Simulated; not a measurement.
**AcRuSi (BaPtSb type): a single-point run**

The task is a single-point run on AcRuSi (BaPtSb type). The structure is shown as the input types it.

Computed with an electronic-structure code (Kohn-Sham DFT, with the functional, basis and potentials that each input names (as first typed), unless a step's input says otherwise).

## Step 1: The starting structure

The structure is hexagonal, space group P-6m2 (No. 187). Conventional cell: a = 4.132 Å, b = 4.132 Å, c = 4.573 Å, α = 90.00°, β = 90.00°, γ = 120.00°. Around Ac (site symmetry -6m2) lie 6 Ru at 3.30 Å and 6 Si at 3.30 Å. Ru (site symmetry -6m2) is surrounded by 3 Si at 2.39 Å. Si (site symmetry -6m2) is surrounded by 3 Ru at 2.39 Å and 6 Ac at 3.30 Å.

Structure file:

```cif
data_structure
_symmetry_space_group_name_H-M 'P-6m2'
_symmetry_Int_Tables_number 187
_cell_length_a 4.1317
_cell_length_b 4.1317
_cell_length_c 4.5728
_cell_angle_alpha 90.000
_cell_angle_beta 90.000
_cell_angle_gamma 120.000
_cell_volume 67.60
loop_
_atom_site_label
_atom_site_type_symbol
_atom_site_symmetry_multiplicity
_atom_site_Wyckoff_symbol
_atom_site_fract_x
_atom_site_fract_y
_atom_site_fract_z
_atom_site_occupancy
Ac1 Ac 1 a 0.00000 0.00000 0.00000 1
Ru1 Ru 1 f 0.66667 0.33333 0.50000 1
Si1 Si 1 d 0.33333 0.66667 0.50000 1
```

## Step 2: Input and run

input.yaml reads:

```yaml
crystal:
  lattice:
    - [4.13169276381, 0.0, 0.0]
    - [-2.065846381905, 3.578150894092, 0.0]
    - [0.0, 0.0, 4.5728380571]
  atoms:
    - { symbol: Ac, position: [0.0, 0.0, 0.0] }
    - { symbol: Ru, position: [0.6666666666667, 0.3333333333333, 0.5] }
    - { symbol: Si, position: [0.3333333333333, 0.6666666666667, 0.5] }
basis:
  ecutwfc: 600
  ecutrho_ratio: 5
kpoints:
  mp_grid: { grid: [8, 8, 8] }
hamiltonian:
  xc: pbesol
  hubbard: { sites: [{ species: Ru, l: d, u_eff: 40.0 }] }
scf:
  occupations: { method: gaussian, width: 0.05 }
  max_iter: 50
output:
  forces: true
  stress: true
```

Run with:

```
$ dft run input.yaml --threads 4 --pin off --max-ram 4096MiB --backend cpu --events-out ev --progress --plain --runs-dir out
```

**Question.** How will this run end, and is anything wrong with its input?

This run ends as converged, with warnings (filled band counts differ across k points). Convergence says nothing about whether the input makes sense.

The suspect setting: hamiltonian.hubbard.sites is [{species: Ru, l: d, u_eff: 40.0}]. The U is far outside the few eV that correlated shells need; it reshapes the shell's occupations.

The test: delete hamiltonian.hubbard.sites.

Time and hardware: the run behind this (3 atoms in its input) took 11 s of wall time on 4 threads (processor not recorded). The program was a development build.
